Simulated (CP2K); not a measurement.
**GeH2 (SMILES [GeH2]): PBE/DZVP-MOLOPT-SR-GTH (core potential)**

Aim: the energy change on altering one bond length of GeH2 at PBE/DZVP-MOLOPT-SR-GTH (core potential), from 2 runs. 

The calculation is run with CP2K 2026.2.

1 further run of the same task is left out (set aside as unsound or not needed). Runs told in other sessions of the task aren't counted.

### 1 Starting point

The species is GeH2 (3 atoms), meant as a singlet with charge 0. As SMILES, `[GeH2]`. The coordinates come from a PBE0-D4/def2-TZVP relaxation.

Bond lengths: Ge1–H2 1.595 Å, Ge1–H3 1.594 Å. Angles: H2–Ge1–H3 90.6°.

### 2 A single-point energy at PBE/DZVP-MOLOPT-SR-GTH (core potential)

Contents of qs.inp:

```
&GLOBAL
  PROJECT_NAME qs
  RUN_TYPE ENERGY
  PRINT_LEVEL MEDIUM
&END

&FORCE_EVAL
  METHOD QS
  &DFT
    BASIS_SET_FILE_NAME BASIS_MOLOPT
    POTENTIAL_FILE_NAME GTH_POTENTIALS
    &QS
      METHOD GPW
      EPS_DEFAULT 1.0E-10
    &END
    &MGRID
      CUTOFF 400
      REL_CUTOFF 50
      NGRIDS 4
    &END
    &POISSON
      PERIODIC NONE
      POISSON_SOLVER MULTIPOLE
    &END
    &SCF
      SCF_GUESS ATOMIC
      EPS_SCF 1.0E-06
      MAX_SCF 50
      &OT
        MINIMIZER DIIS
        PRECONDITIONER FULL_ALL
      &END
      &OUTER_SCF
        EPS_SCF 1.0E-06
        MAX_SCF 5
      &END
    &END
    &XC
      &XC_FUNCTIONAL PBE
      &END
    &END
    &PRINT
      &MOMENTS
        PERIODIC F
        REFERENCE COM
        MAX_MOMENT 1
      &END
      &MO_CUBES
        NLUMO 3
        NHOMO -1
        WRITE_CUBE F
      &END
      &HIRSHFELD OFF
      &END
    &END
  &END
  &SUBSYS
    &CELL
      ABC 8.4 8.9 7.8
      PERIODIC NONE
    &END
    &COORD
      Ge    -0.570100     0.405100    -0.263700
      H      0.783000     0.743600     0.509000
      H     -0.212900    -1.148700    -0.245300
    &END
    &TOPOLOGY
      &CENTER_COORDINATES
      &END
    &END
    &KIND Ge
      BASIS_SET DZVP-MOLOPT-SR-GTH-q4
      POTENTIAL GTH-PBE-q4
    &END
    &KIND H
      BASIS_SET DZVP-MOLOPT-SR-GTH-q1
      POTENTIAL GTH-PBE-q1
    &END
  &END
&END
```

The run is started by

```
$ OMP_NUM_THREADS=1 cp2k.psmp -i qs.inp > qs.out 2>&1
```

The program printed:

```text
CP2K| version string:                                       CP2K version 2026.2
[...]
 GLOBAL| Method name                                                        CP2K
[...]
 GLOBAL| Run type                                                         ENERGY
[...]
 DFT| Spin restricted Kohn-Sham (RKS) calculation                            RKS
 DFT| Multiplicity                                                             1
[...]
 DFT| Charge                                                                   0
[...]
 FUNCTIONAL| PBE:
 QS| Method:                                                                 GPW
[...]
 QS| Density cutoff [a.u.]:                                                200.0
[...]
 QS| Relative density cutoff [a.u.]:                                        25.0
[...]
                             - Atoms:                                          3
[...]
                             - Spherical basis functions:                     23
[...]
 Number of electrons:                                                          6
[...]
     1 OT DIIS     0.15E+00    0.5     0.26720085        -4.7630266048 -4.76E+00
[...]
    13 OT DIIS     0.15E+00    0.6     0.00000076        -5.0010638426 -2.27E-11
  *** SCF run converged in    13 steps ***
[...]
  Overlap energy of the core charge distribution:               0.00000044394428
  Self energy of the core charge distribution:                -11.17931211844628
  Core Hamiltonian energy:                                      2.91717537565465
  Hartree energy:                                               5.04718569126300
  Exchange-correlation energy:                                 -1.78611323497366
  Total energy:                                                -5.00106384255802
[...]
                     Mulliken Population Analysis
 #  Atom  Element  Kind  Atomic population                           Net charge
       1     Ge       1          4.102099                             -0.102099
       2     H        2          0.948828                              0.051172
       3     H        2          0.949073                              0.050927
 # Total charge                              6.000000                 -0.000000
[...]
  Dipole moment [Debye]
    X=  0.2144748E+00 Y= -0.1451322E+00 Z=  0.1027786E+00  Total=      0.2786149
[...]
 HOMO - LUMO gap [eV] :    2.054828
 ENERGY| Total FORCE_EVAL ( QS ) energy [hartree]             -5.001063842558023
[...]
```

Run time: 8.1 s. Hardware: 1 thread of Arm Neoverse V2, shared host; peak memory 0.52 GiB.

### 3 The distorted shape

Contents of qs.inp:

```
&GLOBAL
   PROJECT qs
   RUN_TYPE ENERGY
   PRINT_LEVEL MEDIUM
&END GLOBAL

&FORCE_EVAL
   METHOD Quickstep
   &DFT
      BASIS_SET_FILE_NAME BASIS_MOLOPT
      POTENTIAL_FILE_NAME GTH_POTENTIALS
      CHARGE 0
      MULTIPLICITY 1
      &QS
         METHOD GPW
         EPS_DEFAULT 1.0E-10
      &END QS
      &MGRID
         CUTOFF 400
         REL_CUTOFF 50
         NGRIDS 4
      &END MGRID
      &POISSON
         PERIODIC NONE
         POISSON_SOLVER MULTIPOLE
      &END POISSON
      &SCF
         SCF_GUESS ATOMIC
         EPS_SCF 1.0E-06
         MAX_SCF 80
         ADDED_MOS 3
         &DIAGONALIZATION
            ALGORITHM STANDARD
         &END DIAGONALIZATION
         &MIXING
            METHOD PULAY_MIXING
            ALPHA 0.2
            NBUFFER 4
         &END MIXING
      &END SCF
      &XC
         &XC_FUNCTIONAL PBE
         &END XC_FUNCTIONAL
      &END XC
      &PRINT
         &MOMENTS
            PERIODIC F
            REFERENCE COM
            MAX_MOMENT 1
         &END MOMENTS
         &MO ON
            ENERGIES T
            OCCUPATION_NUMBERS T
            NDIGITS 6
            &EACH
               QS_SCF 0
            &END EACH
            ADD_LAST NUMERIC
         &END MO
         &HIRSHFELD OFF
         &END HIRSHFELD
      &END PRINT
   &END DFT
   &SUBSYS
      &CELL
         ABC [angstrom] 8.4 9.1 7.8
         PERIODIC NONE
      &END CELL
      &COORD
         Ge    -0.623680     0.638169    -0.266460
         H      0.729420     0.976669     0.506240
         H     -0.212900    -1.148700    -0.245300
      &END COORD
      &TOPOLOGY
         &CENTER_COORDINATES
         &END CENTER_COORDINATES
      &END TOPOLOGY
      &KIND Ge
         BASIS_SET DZVP-MOLOPT-SR-GTH-q4
         POTENTIAL GTH-PBE-q4
      &END KIND
      &KIND H
         BASIS_SET DZVP-MOLOPT-SR-GTH-q1
         POTENTIAL GTH-PBE-q1
      &END KIND
   &END SUBSYS
&END FORCE_EVAL
```

The run is started by

```
$ OMP_NUM_THREADS=1 cp2k.psmp -i qs.inp -o qs.out
```

The program printed:

```text
CP2K| version string:                                       CP2K version 2026.2
[...]
 GLOBAL| Method name                                                        CP2K
[...]
 GLOBAL| Run type                                                         ENERGY
[...]
 DFT| Spin restricted Kohn-Sham (RKS) calculation                            RKS
 DFT| Multiplicity                                                             1
[...]
 DFT| Charge                                                                   0
[...]
 FUNCTIONAL| PBE:
 QS| Method:                                                                 GPW
[...]
 QS| Density cutoff [a.u.]:                                                200.0
[...]
 QS| Relative density cutoff [a.u.]:                                        25.0
[...]
                             - Atoms:                                          3
[...]
                             - Spherical basis functions:                     23
[...]
 Number of electrons:                                                          6
[...]
     1 NoMix/Diag. 0.20E+00    0.6     0.62628348        -4.6842509813 -4.68E+00
[...]
    14 Pulay/Diag. 0.20E+00    0.6     0.00000072        -4.9882734933  1.73E-06
  *** SCF run converged in    14 steps ***
[...]
  Overlap energy of the core charge distribution:               0.00000022382698
  Self energy of the core charge distribution:                -11.17931211844628
  Core Hamiltonian energy:                                      2.84890080808434
  Hartree energy:                                               5.09585216599399
  Exchange-correlation energy:                                 -1.75371457273899
  Total energy:                                                -4.98827349327997
[...]
                     Mulliken Population Analysis
 #  Atom  Element  Kind  Atomic population                           Net charge
       1     Ge       1          4.134809                             -0.134809
       2     H        2          0.949811                              0.050189
       3     H        2          0.915379                              0.084621
 # Total charge                              6.000000                 -0.000000
[...]
  Dipole moment [Debye]
    X=  0.1866822E+00 Y=  0.9883922E-01 Z=  0.1154832E+00  Total=      0.2407401
 ENERGY| Total FORCE_EVAL ( QS ) energy [hartree]             -4.988273493279969
[...]
```

Run time: 9.3 s. Hardware: 1 thread of Arm Neoverse V2, shared host; peak memory 0.76 GiB.

### 4 Results

At PBE/DZVP-MOLOPT-SR-GTH (core potential):

| quantity | value |
| --- | --- |
| first shape: total energy | -5.00106 Eh |
| first shape: dipole moment | 0.28 D |
| first shape: HOMO energy | -5.51 eV |
| first shape: LUMO energy | -3.45 eV |
| first shape: HOMO–LUMO gap | 2.05 eV |
| distorted shape: total energy | -4.98827 Eh |
| distorted shape: dipole moment | 0.24 D |
| distorted shape: HOMO energy | -5.55 eV |
| distorted shape: LUMO energy | -3.50 eV |
| distorted shape: HOMO–LUMO gap | 2.05 eV |
| energy change with the Ge1–H3 bond stretched from 1.594 to 1.834 Å | 0.348 eV |

With the Ge1–H3 bond stretched from 1.594 to 1.834 Å the energy rises by 0.35 eV (33.6 kJ/mol). The first shape isn't relaxed at this level, so the change isn't measured from a minimum.
